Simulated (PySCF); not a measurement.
# GaPH3Cl3 (SMILES [PH3+][Ga-]([Cl])([Cl])[Cl]): HF/3-21G

Aim: the energy change on altering one bond length of GaPH3Cl3 at HF/3-21G, from 2 runs. The job is set up through a Python script.

The calculation is run with PySCF 2.14.0.

2 further runs of the same task are left out: 2 set aside as unsound or not needed.

## (1) Starting point

The species is GaPH3Cl3 (8 atoms), meant as a singlet with charge 0. SMILES: `[PH3+][Ga-]([Cl])([Cl])[Cl]`. The coordinates come from a PBE0-D4/def2-TZVP relaxation.

Bond lengths: P1–Ga2 2.487 Å, Ga2–Cl3 2.153 Å, Ga2–Cl4 2.153 Å, Ga2–Cl5 2.153 Å, P1–H6 1.407 Å, P1–H7 1.407 Å, P1–H8 1.407 Å. Some angles: P1–Ga2–Cl3 100.2°, P1–Ga2–Cl4 100.2°, P1–Ga2–Cl5 100.2°, Cl3–Ga2–Cl4 117.0°, Cl3–Ga2–Cl5 116.9°, Cl4–Ga2–Cl5 116.9°, Ga2–P1–H6 117.3°, Ga2–P1–H7 117.1°, Ga2–P1–H8 117.1°, H6–P1–H7 100.8°.

## (2) The energy at HF/3-21G

File start.xyz:

```xyz
8
Cl3GaH3P
P     -1.022900    -0.126700     0.469800
Ga     1.222800     0.133700    -0.565700
Cl     2.062900    -1.803600    -0.144000
Cl     0.659500     0.530100    -2.605600
Cl     1.978300     1.794200     0.577800
H     -1.882300     0.986400     0.432900
H     -1.065100    -0.446800     1.839000
H     -1.861100    -1.124400    -0.060100
```

File job.py:

```python
from pyscf import gto, scf

system = gto.Mole()
system.atom = 'start.xyz'
system.verbose = 4
system.spin = 0
system.charge = 0
system.basis = '3-21g'
system.max_memory = 1860
system.build()

mf = scf.RHF(system)
mf.conv_tol = 1e-10
mf.kernel()
if not mf.converged:
    mf = mf.newton().run(mf.mo_coeff, mf.mo_occ)

e_final = mf.e_tot
print('E = %.10f Eh' % e_final)
```

Started as:

```bash
$ OMP_NUM_THREADS=1 python job.py
```

Log:

```text
PySCF version 2.14.0

[INPUT] num. atoms = 8
[INPUT] num. electrons = 100
[INPUT] charge = 0
[INPUT] spin (= nelec alpha-beta = 2S) = 0
[INPUT] symmetry False subgroup None
[INPUT] Mole.unit = angstrom
[INPUT] Symbol           X                Y                Z      unit          X                Y                Z       unit  Magmom
[INPUT]  1 P     -1.022900000000  -0.126700000000   0.469800000000 AA   -1.933000852818  -0.239428299982   0.887793333321 Bohr   0.0
[INPUT]  2 Ga     1.222800000000   0.133700000000  -0.565700000000 AA    2.310757105118   0.252656382854  -1.069018068666 Bohr   0.0
[INPUT]  3 Cl     2.062900000000  -1.803600000000  -0.144000000000 AA    3.898316022365  -3.408310038266  -0.272120561937 Bohr   0.0
[INPUT]  4 Cl     0.659500000000   0.530100000000  -2.605600000000 AA    1.246274379151   1.001743818632  -4.923870390167 Bohr   0.0
[INPUT]  5 Cl     1.978300000000   1.794200000000   0.577800000000 AA    3.738445192227   3.390546612695   1.091883754774 Bohr   0.0
[INPUT]  6 H     -1.882300000000   0.986400000000   0.432900000000 AA   -3.557031484269   1.864025849271   0.818062439324 Bohr   0.0
[INPUT]  7 H     -1.065100000000  -0.446800000000   1.839000000000 AA   -2.012747295274  -0.844329632456   3.475206343075 Bohr   0.0
[INPUT]  8 H     -1.861100000000  -1.124400000000  -0.060100000000 AA   -3.516969290428  -2.124808054461  -0.113572540086 Bohr   0.0

nuclear repulsion = 777.473017595367
number of shells = 44
number of NR pGTOs = 171
number of NR cGTOs = 80
basis = 3-21g
ecp = {}

******** <class 'pyscf.scf.hf.RHF'> ********
method = RHF
initial guess = minao
damping factor = 0
level_shift factor = 0
DIIS = <class 'pyscf.scf.diis.CDIIS'>
diis_start_cycle = 1
diis_space = 8
diis_damp = 0
SCF conv_tol = 1e-10
SCF conv_tol_grad = None
SCF max_cycles = 50
direct_scf = True
direct_scf_tol = 1e-13
Set gradient conv threshold to 1e-05
Initial guess from minao.
init E= -3624.04456751996
  HOMO = -0.367784320775873  LUMO = -0.0221752987759065  gap/eV = 9.40450
cycle= 1 E= -3626.5982720668  delta_E= -2.55  |g|= 0.386  |ddm|= 2.43
  HOMO = -0.417360276876916  LUMO = 0.0580737501158465  gap/eV = 12.93722
cycle= 2 E= -3626.65816576681  delta_E= -0.0599  |g|= 0.138  |ddm|= 0.874
  HOMO = -0.447286918375155  LUMO = 0.0902436696012419  gap/eV = 14.62695
cycle= 3 E= -3626.66424545407  delta_E= -0.00608  |g|= 0.0234  |ddm|= 0.211
  HOMO = -0.44817598083682  LUMO = 0.0929988268910993  gap/eV = 14.72612
cycle= 4 E= -3626.66466555867  delta_E= -0.00042  |g|= 0.00465  |ddm|= 0.075
  HOMO = -0.448739804098234  LUMO = 0.0930448496205352  gap/eV = 14.74271
cycle= 5 E= -3626.66468567119  delta_E= -2.01e-05  |g|= 0.00104  |ddm|= 0.0176
  HOMO = -0.448647504710148  LUMO = 0.0930867219154994  gap/eV = 14.74134
cycle= 6 E= -3626.66468655227  delta_E= -8.81e-07  |g|= 0.000312  |ddm|= 0.00297
  HOMO = -0.44868129454951  LUMO = 0.0930836487129358  gap/eV = 14.74218
cycle= 7 E= -3626.66468664776  delta_E= -9.55e-08  |g|= 4.75e-05  |ddm|= 0.0012
  HOMO = -0.448669231827304  LUMO = 0.0930910176368971  gap/eV = 14.74205
cycle= 8 E= -3626.66468664994  delta_E= -2.18e-09  |g|= 8.01e-06  |ddm|= 0.000193
  HOMO = -0.448669900923975  LUMO = 0.0930888755288686  gap/eV = 14.74201
cycle= 9 E= -3626.66468664998  delta_E= -3.82e-11  |g|= 1.83e-06  |ddm|= 2.56e-05
  HOMO = -0.448669501470653  LUMO = 0.0930893102230586  gap/eV = 14.74201
Extra cycle  E= -3626.66468664996  delta_E= 1.46e-11  |g|= 7.4e-07  |ddm|= 4.36e-06
converged SCF energy = -3626.66468664996
E = -3626.6646866500 Eh
```

Run time: 1.5 s. Hardware: 1 thread of Intel Xeon Platinum 8375C at 2.90GHz (Ice Lake), shared host; peak memory 0.14 GiB.

## (3) The distorted shape, same level

File job.py:

```python
from pyscf import gto, scf

mol = gto.M(
    atom='''
P     -0.765058    -0.460659     0.480871
Ga     1.480642    -0.200259    -0.554629
Cl     2.320742    -2.137559    -0.132929
Cl     0.917342     0.196141    -2.594529
Cl     2.236142     1.460241     0.588871
H     -1.882300     0.986400     0.432900
H     -0.807258    -0.780759     1.850071
H     -1.603258    -1.458359    -0.049029
''',
    basis='3-21g',
    verbose=3,
    charge=0,
    spin=0,
    max_memory=1860,
)

mf = scf.RHF(mol)
mf.conv_tol = 1e-10
mf.kernel()
if not mf.converged:
    mf = mf.newton().run(mf.mo_coeff, mf.mo_occ)

e_final = mf.e_tot
print('Final energy', e_final)
```

Started as:

```bash
$ OMP_NUM_THREADS=1 python job.py
```

Log:

```text
converged SCF energy = -3626.62386850061
Final energy -3626.6238685006124
```

Run time: 1.5 s. Hardware: 1 thread of Intel Xeon Platinum 8375C at 2.90GHz (Ice Lake), shared host; peak memory 0.14 GiB.

## (4) Results

At HF/3-21G:

```
                                                         quantity           value
                                        first shape: total energy  -3626.66469 Eh
                                       first shape: dipole moment          7.15 D
                                         first shape: HOMO energy       -12.21 eV
                                         first shape: LUMO energy         2.53 eV
                                       first shape: HOMO–LUMO gap        14.74 eV
                                    distorted shape: total energy  -3626.62387 Eh
                                   distorted shape: dipole moment          7.12 D
                                     distorted shape: HOMO energy       -12.18 eV
                                     distorted shape: LUMO energy         0.55 eV
                                   distorted shape: HOMO–LUMO gap        12.73 eV
energy change with the P1–H6 bond stretched from 1.407 to 1.829 Å        1.111 eV
```

What this shows: With the P1–H6 bond stretched from 1.407 to 1.829 Å the energy rises by 1.11 eV (107 kJ/mol). The first shape isn't relaxed at this level, so the change isn't measured from a minimum.
